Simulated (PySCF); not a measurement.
**C₂H₉NOSi: core binding energies at several levels of theory**

Aim: compute the core binding energies of C₂H₉NOSi (`CN[SiH2]OC`) at several levels, and see how far they spread and what each costs.

The runs use PySCF 2.14.0, with density-fitted response routines of our own; the level of theory stands in each step. All values are computed, except where a source is named. Atoms count from 0, in the outputs and in this text.

### 1 Starting geometry

14 atoms, charge 0, multiplicity 1; geometry from: GFN2-xTB. The atoms were then displaced at random by about 0.01 Å, so the start is not that level's minimum.

Bonds of the start (Å): C0–N1 1.46, N1–Si2 1.73, Si2–O3 1.57, O3–C4 1.42, C0–H5 1.06, C0–H6 1.11, C0–H7 1.10, N1–H8 0.99, Si2–H9 1.46, Si2–H10 1.48, C4–H11 1.08, C4–H12 1.12, C4–H13 1.10.

### 2 Geometry optimisation at PBE0-D3(BJ)/def2-SVP

What the job is given:

```
{"job": {"xc": "PBE0", "basis": "def2-SVP", "d3": "d3bj", "grid": 1, "shake": 0.01, "kind": "geom"}, "charge": 0, "multiplicity": 1}
C      2.346950     0.022200    -0.473230
N      0.923290    -0.289310    -0.339200
Si    -0.087410     0.338590     0.912840
O     -1.522020    -0.290290     0.801140
C     -2.476150    -0.206440    -0.250240
H      2.964740    -0.544480     0.177680
H      2.472660     1.093190    -0.219080
H      2.665660    -0.100010    -1.514050
H      0.747580    -1.230020    -0.611160
H     -0.019230     1.790260     0.735360
H      0.200660    -0.077100     2.303660
H     -1.984470    -0.310140    -1.205920
H     -3.009820     0.778330    -0.219890
H     -3.229590    -0.989850    -0.105660
```

On the command line:

```sh
> OMP_NUM_THREADS=1 python probes_run.py task.json out
```

This one command runs all jobs of the session in turn.

Log:

```text
step   0  E = -500.51547299  max force = 0.074709
step   1  E = -500.52668891  max force = 0.009138
step   2  E = -500.52729342  max force = 0.004130
step   3  E = -500.52791636  max force = 0.004702
step   4  E = -500.52836032  max force = 0.007869
step   5  E = -500.52900615  max force = 0.007993
step   6  E = -500.52936253  max force = 0.004162
step   7  E = -500.52957443  max force = 0.001426
step   8  E = -500.52980442  max force = 0.004601
step   9  E = -500.52998231  max force = 0.005492
step  10  E = -500.53016769  max force = 0.003727
step  11  E = -500.53035681  max force = 0.002009
step  12  E = -500.53045252  max force = 0.004186
step  13  E = -500.53055000  max force = 0.004083
step  14  E = -500.53060116  max force = 0.001718
step  15  E = -500.53062141  max force = 0.000515
step  16  E = -500.53062895  max force = 0.000749
step  17  E = -500.53064821  max force = 0.000825
step  18  E = -500.53065985  max force = 0.000562
step  19  E = -500.53066880  max force = 0.000244
optimisation converged
```

Run time: 1.8 min. Hardware: 1 thread of Arm Neoverse V1, shared host; peak memory 0.51 GiB.

Relaxation path:

```tsv
step	energy from step 0 (eV)	largest force component (eV/Å)
0	0.0000	3.8417
1	-0.3052	0.4699
2	-0.3217	0.2124
3	-0.3386	0.2418
4	-0.3507	0.4046
5	-0.3683	0.4110
6	-0.3780	0.2140
7	-0.3837	0.0733
8	-0.3900	0.2366
9	-0.3948	0.2824
10	-0.3999	0.1917
11	-0.4050	0.1033
12	-0.4076	0.2153
13	-0.4103	0.2100
14	-0.4117	0.0883
15	-0.4122	0.0265
16	-0.4124	0.0385
17	-0.4129	0.0424
18	-0.4133	0.0289
19	-0.4135	0.0125
```

Distances of close pairs at the start and the end, largest changes first:

```tsv
bond	before (Å)	after (Å)	change (Å)
Si2–O3	1.570	1.670	+0.100
C0–H5	1.061	1.104	+0.043
Si2–H9	1.464	1.497	+0.033
C4–H11	1.080	1.106	+0.027
O3–C4	1.422	1.397	-0.025
C0–N1	1.463	1.442	-0.021
N1–H8	0.995	1.014	+0.019
C4–H12	1.120	1.107	-0.013
```

The end geometry stands in the next job.

```tsv
at the end point	value
point group (found at 0.08 Å tolerance)	C1
rotational constants (GHz, main isotopes)	6.359, 2.463, 1.958
dipole moment (D)	1.95
```

### 3 Core-electron binding energies: SCAN, X2C

What the job is given:

```
{"job": {"kind": "xps"}, "charge": 0, "multiplicity": 1}
C      1.876595     0.125722    -0.686097
N      1.236081    -0.518537     0.434108
Si    -0.136666     0.054576     1.297655
O     -1.631935    -0.400537     0.709777
C     -2.107947    -0.025959    -0.549096
H      2.976830     0.113177    -0.595955
H      1.573651     1.183811    -0.727892
H      1.618720    -0.323482    -1.664089
H      1.518285    -1.482764     0.572652
H     -0.047257     1.548122     1.250712
H     -0.117933    -0.515126     2.668880
H     -1.510817    -0.467750    -1.368993
H     -2.109436     1.072735    -0.687638
H     -3.145002    -0.378840    -0.662248
```

Level: delta-SCF UKS SCAN, pcX-2 on the ionised atom, pcseg-1 elsewhere, spin-free X2C.

Log:

```text
ground state, core basis on atom 0 (C), 150 functions
  cycle   1  E = -501.54950156  |g| = 7.24e-01
  cycle   2  E = -501.29192147  |g| = 1.33e+00
  cycle   3  E = -501.65408826  |g| = 1.48e-01
  cycle   4  E = -501.65742730  |g| = 7.79e-02
  cycle   5  E = -501.65875330  |g| = 1.65e-02
  cycle   6  E = -501.65881291  |g| = 5.84e-03
  cycle   7  E = -501.65882092  |g| = 9.64e-04
  cycle   8  E = -501.65881925  |g| = 2.69e-04
  E(ground) = -501.70226236 Eh
hole in C 1s of atom 0
  cycle   1  E = -490.38669125  |g| = 1.50e+00
  cycle   2  E = -488.63795067  |g| = 2.29e+00
  cycle   3  E = -490.68927600  |g| = 7.44e-01
  cycle   4  E = -490.86290768  |g| = 4.42e-01
  cycle   5  E = -490.93480380  |g| = 9.78e-02
  cycle   6  E = -490.93810442  |g| = 3.53e-02
  cycle   7  E = -490.93859470  |g| = 1.25e-02
  cycle   8  E = -490.93867015  |g| = 5.29e-03
  cycle   9  E = -490.93869014  |g| = 2.30e-03
  cycle  10  E = -490.93869543  |g| = 1.33e-03
  cycle  11  E = -490.93869656  |g| = 3.29e-04
  E(ion) = -490.98036524 Eh   <S^2> = 0.7705   hole on atom = 1.000   binding energy = 291.758 eV
ground state, core basis on atom 1 (N), 150 functions
  cycle   1  E = -501.67364116  |g| = 7.43e-02
  cycle   2  E = -501.67358554  |g| = 2.71e-02
  cycle   3  E = -501.67354036  |g| = 3.13e-02
  cycle   4  E = -501.67373700  |g| = 4.91e-03
  cycle   5  E = -501.67373997  |g| = 7.77e-04
  cycle   6  E = -501.67374100  |g| = 2.38e-04
  E(ground) = -501.71580473 Eh
hole in N 1s of atom 1
  cycle   1  E = -486.10238836  |g| = 1.87e+00
  cycle   2  E = -485.37273250  |g| = 2.13e+00
  cycle   3  E = -486.73057574  |g| = 4.68e-01
  cycle   4  E = -486.74846052  |g| = 3.96e-01
  cycle   5  E = -486.80831872  |g| = 6.64e-02
  cycle   6  E = -486.80997158  |g| = 9.95e-03
  cycle   7  E = -486.81001245  |g| = 5.11e-03
  cycle   8  E = -486.81002682  |g| = 1.44e-03
  cycle   9  E = -486.81002719  |g| = 5.28e-04
  cycle  10  E = -486.81002821  |g| = 1.98e-04
  E(ion) = -486.85031509 Eh   <S^2> = 0.7654   hole on atom = 1.000   binding energy = 404.511 eV
ground state, core basis on atom 2 (Si), 161 functions
  cycle   1  E = -501.76406026  |g| = 2.90e-01
  cycle   2  E = -501.76414415  |g| = 5.13e-02
  cycle   3  E = -501.76419118  |g| = 3.88e-02
  cycle   4  E = -501.76443758  |g| = 6.34e-03
  cycle   5  E = -501.76444738  |g| = 1.33e-03
  cycle   6  E = -501.76444662  |g| = 2.57e-04
  E(ground) = -501.76672271 Eh
hole in Si 1s of atom 2
  cycle   1  E = -432.82910297  |g| = 4.35e+00
  cycle   2  E = -432.87039080  |g| = 2.19e+00
  cycle   3  E = -433.47560326  |g| = 8.71e-01
  cycle   4  E = -433.82092863  |g| = 3.61e-01
  cycle   5  E = -433.86979031  |g| = 1.29e-01
  cycle   6  E = -433.87707235  |g| = 3.56e-02
  cycle   7  E = -433.87717879  |g| = 2.97e-02
  cycle   8  E = -433.87755283  |g| = 7.24e-03
  cycle   9  E = -433.87757497  |g| = 2.05e-03
  cycle  10  E = -433.87757743  |g| = 3.49e-04
  E(ion) = -433.88777586 Eh   <S^2> = 0.7520   hole on atom = 1.000   binding energy = 1847.080 eV
hole in Si 2p of atom 2
  cycle   1  E = -497.49216700  |g| = 1.24e+00
  cycle   2  E = -497.32557337  |g| = 1.15e+00
  cycle   3  E = -497.74483289  |g| = 3.61e-01
  cycle   4  E = -497.80232530  |g| = 1.31e-01
  cycle   5  E = -497.80892911  |g| = 4.19e-02
  cycle   6  E = -497.80975711  |g| = 9.70e-03
  cycle   7  E = -497.80978461  |g| = 5.56e-03
  cycle   8  E = -497.80979436  |g| = 2.81e-03
  cycle   9  E = -497.80979842  |g| = 4.22e-04
  E(ion) = -497.82345181 Eh   <S^2> = 0.7517   hole on atom = 1.003   binding energy = 107.302 eV
  2p3/2 = 107.081 eV   2p1/2 = 107.705 eV
ground state, core basis on atom 3 (O), 150 functions
  cycle   1  E = -501.69142042  |g| = 1.00e-01
  cycle   2  E = -501.69071754  |g| = 7.57e-02
  cycle   3  E = -501.69110302  |g| = 6.29e-02
  cycle   4  E = -501.69180073  |g| = 6.10e-03
  cycle   5  E = -501.69181181  |g| = 5.85e-04
  cycle   6  E = -501.69181063  |g| = 2.28e-04
  E(ground) = -501.73321372 Eh
hole in O 1s of atom 3
  cycle   1  E = -481.10336304  |g| = 2.23e+00
  cycle   2  E = -480.20757468  |g| = 2.39e+00
  cycle   3  E = -481.75776050  |g| = 6.38e-01
  cycle   4  E = -481.81034370  |g| = 4.93e-01
  cycle   5  E = -481.92716632  |g| = 9.51e-02
  cycle   6  E = -481.93097310  |g| = 2.29e-02
  cycle   7  E = -481.93120584  |g| = 7.15e-03
  cycle   8  E = -481.93123182  |g| = 1.49e-03
  cycle   9  E = -481.93123246  |g| = 7.38e-04
  cycle  10  E = -481.93123324  |g| = 3.04e-04
  E(ion) = -481.97335802 Eh   <S^2> = 0.7630   hole on atom = 1.000   binding energy = 537.693 eV
ground state, core basis on atom 4 (C), 150 functions
  cycle   1  E = -501.65900412  |g| = 9.53e-02
  cycle   2  E = -501.65596206  |g| = 1.49e-01
  cycle   3  E = -501.66001158  |g| = 2.04e-02
  cycle   4  E = -501.66008295  |g| = 7.15e-03
  cycle   5  E = -501.66009470  |g| = 1.13e-03
  cycle   6  E = -501.66009694  |g| = 1.64e-04
  E(ground) = -501.70349349 Eh
hole in C 1s of atom 4
  cycle   1  E = -490.37206981  |g| = 1.50e+00
  cycle   2  E = -487.76396823  |g| = 2.43e+00
  cycle   3  E = -490.40224274  |g| = 1.07e+00
  cycle   4  E = -490.85612014  |g| = 4.08e-01
  cycle   5  E = -490.91251958  |g| = 1.54e-01
  cycle   6  E = -490.91879234  |g| = 7.34e-02
  cycle   7  E = -490.92114351  |g| = 1.44e-02
  cycle   8  E = -490.92124078  |g| = 4.87e-03
  cycle   9  E = -490.92125572  |g| = 1.75e-03
  cycle  10  E = -490.92125877  |g| = 1.01e-03
  cycle  11  E = -490.92126043  |g| = 3.96e-04
  E(ion) = -490.96386820 Eh   <S^2> = 0.7713   hole on atom = 1.000   binding energy = 292.240 eV
```

Run time: 44 s. Hardware: 1 thread of Arm Neoverse V1, shared host; peak memory 0.6 GiB.

The holes in one table. −ε is the ground-state orbital energy:

```tsv
hole	stands for	environment	ΔSCF (eV; 2p as the shell's mean)	−ε (eV)	⟨S²⟩
C1s on C0	C0	methyl carbon bonded to N	291.76	274.4	0.771
N1s on N1	N1	nitrogen bonded to C, Si, H	404.51	385.6	0.765
Si1s on Si2	Si2	silicon bonded to N, O, 2 H	1847.08	1793.6	0.752
Si2p on Si2	Si2	silicon bonded to N, O, 2 H	107.29	96.3	0.752
O1s on O3	O3	oxygen bonded to C, Si	537.69	516.2	0.763
C1s on C4	C4	methyl carbon bonded to O	292.24	274.8	0.771
```

With the spin-orbit splitting: Si2 2p3/2 107.08, 2p1/2 107.71 eV. The table gives each 2p level as the mean over the whole 2p shell (two parts 2p3/2, one part 2p1/2), which differs a little from the single hole in the log.

### 4 Core holes by ΔSCF: B3LYP, X2C

Settings changed since step 3:

```diff
@@ -1,2 +1,2 @@
-{"job": {"kind": "xps"}, "charge": 0, "multiplicity": 1}
+{"job": {"kind": "xps", "xc": "B3LYP"}, "charge": 0, "multiplicity": 1}
 C      1.876595     0.125722    -0.686097
```

Method: delta-SCF UKS B3LYP, pcX-2 on the ionised atom, pcseg-1 elsewhere, spin-free X2C.

Log:

```text
ground state, core basis on atom 0 (C), 150 functions
  cycle   1  E = -501.69458511  |g| = 7.04e-01
  cycle   2  E = -501.50825387  |g| = 1.20e+00
  cycle   3  E = -501.79125227  |g| = 9.93e-02
  cycle   4  E = -501.79249723  |g| = 6.15e-02
  cycle   5  E = -501.79329901  |g| = 1.07e-02
  cycle   6  E = -501.79332184  |g| = 3.70e-03
  cycle   7  E = -501.79332338  |g| = 3.61e-04
  E(ground) = -501.79296665 Eh
hole in C 1s of atom 0
  cycle   1  E = -490.52376659  |g| = 1.51e+00
  cycle   2  E = -489.96508660  |g| = 1.76e+00
  cycle   3  E = -491.03567257  |g| = 2.84e-01
  cycle   4  E = -491.05997632  |g| = 1.51e-01
  cycle   5  E = -491.06793188  |g| = 4.46e-02
  cycle   6  E = -491.06869154  |g| = 5.65e-03
  cycle   7  E = -491.06871033  |g| = 2.69e-03
  cycle   8  E = -491.06871457  |g| = 1.38e-03
  cycle   9  E = -491.06871559  |g| = 3.76e-04
  E(ion) = -491.06835943 Eh   <S^2> = 0.7602   hole on atom = 1.000   binding energy = 291.831 eV
ground state, core basis on atom 1 (N), 150 functions
  cycle   1  E = -501.80674243  |g| = 5.32e-02
  cycle   2  E = -501.80667360  |g| = 2.58e-02
  cycle   3  E = -501.80667444  |g| = 2.59e-02
  cycle   4  E = -501.80680583  |g| = 2.13e-03
  cycle   5  E = -501.80680679  |g| = 5.27e-04
  cycle   6  E = -501.80680699  |g| = 8.15e-05
  E(ground) = -501.80649028 Eh
hole in N 1s of atom 1
  cycle   1  E = -486.24505521  |g| = 1.88e+00
  cycle   2  E = -485.69628289  |g| = 2.05e+00
  cycle   3  E = -486.90438854  |g| = 3.40e-01
  cycle   4  E = -486.92432908  |g| = 2.31e-01
  cycle   5  E = -486.94400706  |g| = 4.09e-02
  cycle   6  E = -486.94461149  |g| = 5.58e-03
  cycle   7  E = -486.94462442  |g| = 2.29e-03
  cycle   8  E = -486.94462894  |g| = 5.86e-04
  cycle   9  E = -486.94462813  |g| = 2.01e-04
  E(ion) = -486.94435458 Eh   <S^2> = 0.7586   hole on atom = 1.000   binding energy = 404.419 eV
ground state, core basis on atom 2 (Si), 161 functions
  cycle   1  E = -501.87119105  |g| = 1.69e-01
  cycle   2  E = -501.87131131  |g| = 5.07e-02
  cycle   3  E = -501.87143175  |g| = 3.29e-02
  cycle   4  E = -501.87161105  |g| = 1.12e-02
  cycle   5  E = -501.87163622  |g| = 1.29e-03
  cycle   6  E = -501.87163808  |g| = 3.59e-04
  E(ground) = -501.87147224 Eh
hole in Si 1s of atom 2
  cycle   1  E = -432.97322053  |g| = 4.39e+00
  cycle   2  E = -433.24720689  |g| = 2.05e+00
  cycle   3  E = -433.79384223  |g| = 7.20e-01
  cycle   4  E = -433.99485375  |g| = 3.22e-01
  cycle   5  E = -434.03521865  |g| = 9.22e-02
  cycle   6  E = -434.03908261  |g| = 1.51e-02
  cycle   7  E = -434.03913392  |g| = 1.01e-02
  cycle   8  E = -434.03917517  |g| = 2.42e-03
  cycle   9  E = -434.03917770  |g| = 4.58e-04
  E(ion) = -434.03907332 Eh   <S^2> = 0.7517   hole on atom = 1.000   binding energy = 1845.814 eV
hole in Si 2p of atom 2
  cycle   1  E = -497.60595496  |g| = 1.23e+00
  cycle   2  E = -497.57691584  |g| = 1.03e+00
  cycle   3  E = -497.89264328  |g| = 2.72e-01
  cycle   4  E = -497.92260381  |g| = 1.03e-01
  cycle   5  E = -497.92660765  |g| = 2.85e-02
  cycle   6  E = -497.92698969  |g| = 5.46e-03
  cycle   7  E = -497.92700256  |g| = 1.58e-03
  cycle   8  E = -497.92700349  |g| = 9.31e-04
  cycle   9  E = -497.92700314  |g| = 2.18e-04
  E(ion) = -497.92689025 Eh   <S^2> = 0.7519   hole on atom = 1.002   binding energy = 107.338 eV
  2p3/2 = 107.118 eV   2p1/2 = 107.738 eV
ground state, core basis on atom 3 (O), 150 functions
  cycle   1  E = -501.82439722  |g| = 7.04e-02
  cycle   2  E = -501.82416752  |g| = 4.93e-02
  cycle   3  E = -501.82437962  |g| = 3.70e-02
  cycle   4  E = -501.82461479  |g| = 3.80e-03
  cycle   5  E = -501.82461790  |g| = 3.51e-04
  E(ground) = -501.82428758 Eh
hole in O 1s of atom 3
  cycle   1  E = -481.25061018  |g| = 2.24e+00
  cycle   2  E = -480.76646270  |g| = 2.24e+00
  cycle   3  E = -482.01136881  |g| = 4.14e-01
  cycle   4  E = -482.02878423  |g| = 3.11e-01
  cycle   5  E = -482.07236979  |g| = 4.58e-02
  cycle   6  E = -482.07317857  |g| = 5.43e-03
  cycle   7  E = -482.07318912  |g| = 2.52e-03
  cycle   8  E = -482.07319283  |g| = 4.55e-04
  E(ion) = -482.07290517 Eh   <S^2> = 0.7570   hole on atom = 1.000   binding energy = 537.462 eV
ground state, core basis on atom 4 (C), 150 functions
  cycle   1  E = -501.79390770  |g| = 6.89e-02
  cycle   2  E = -501.79288338  |g| = 9.40e-02
  cycle   3  E = -501.79442678  |g| = 1.42e-02
  cycle   4  E = -501.79445737  |g| = 5.74e-03
  cycle   5  E = -501.79446378  |g| = 6.55e-04
  cycle   6  E = -501.79446405  |g| = 2.42e-04
  E(ground) = -501.79405525 Eh
hole in C 1s of atom 4
  cycle   1  E = -490.50904691  |g| = 1.50e+00
  cycle   2  E = -488.23911402  |g| = 2.40e+00
  cycle   3  E = -490.69190610  |g| = 9.01e-01
  cycle   4  E = -491.00173325  |g| = 3.62e-01
  cycle   5  E = -491.04803704  |g| = 1.04e-01
  cycle   6  E = -491.05127293  |g| = 4.60e-02
  cycle   7  E = -491.05212852  |g| = 9.45e-03
  cycle   8  E = -491.05217310  |g| = 2.29e-03
  cycle   9  E = -491.05217636  |g| = 9.16e-04
  cycle  10  E = -491.05217701  |g| = 4.87e-04
  E(ion) = -491.05171798 Eh   <S^2> = 0.7609   hole on atom = 1.000   binding energy = 292.314 eV
```

Run time: 47 s. Hardware: 1 thread of Arm Neoverse V1, shared host; peak memory 0.7 GiB.

Binding energies by hole, beside the orbital energy of the ground state; the difference holds orbital relaxation and, for a density functional, its self-interaction error:

```tsv
hole	stands for	environment	ΔSCF (eV; 2p as the shell's mean)	−ε (eV)	⟨S²⟩
C1s on C0	C0	methyl carbon bonded to N	291.83	277.8	0.760
N1s on N1	N1	nitrogen bonded to C, Si, H	404.42	389.3	0.759
Si1s on Si2	Si2	silicon bonded to N, O, 2 H	1845.81	1803.2	0.752
Si2p on Si2	Si2	silicon bonded to N, O, 2 H	107.32	99.0	0.752
O1s on O3	O3	oxygen bonded to C, Si	537.46	520.4	0.757
C1s on C4	C4	methyl carbon bonded to O	292.31	278.2	0.761
```

With the spin-orbit splitting: Si2 2p3/2 107.12, 2p1/2 107.74 eV. The table gives each 2p level as the mean over the whole 2p shell (two parts 2p3/2, one part 2p1/2), which differs a little from the single hole in the log.

(Continued in part 2 of 4.)
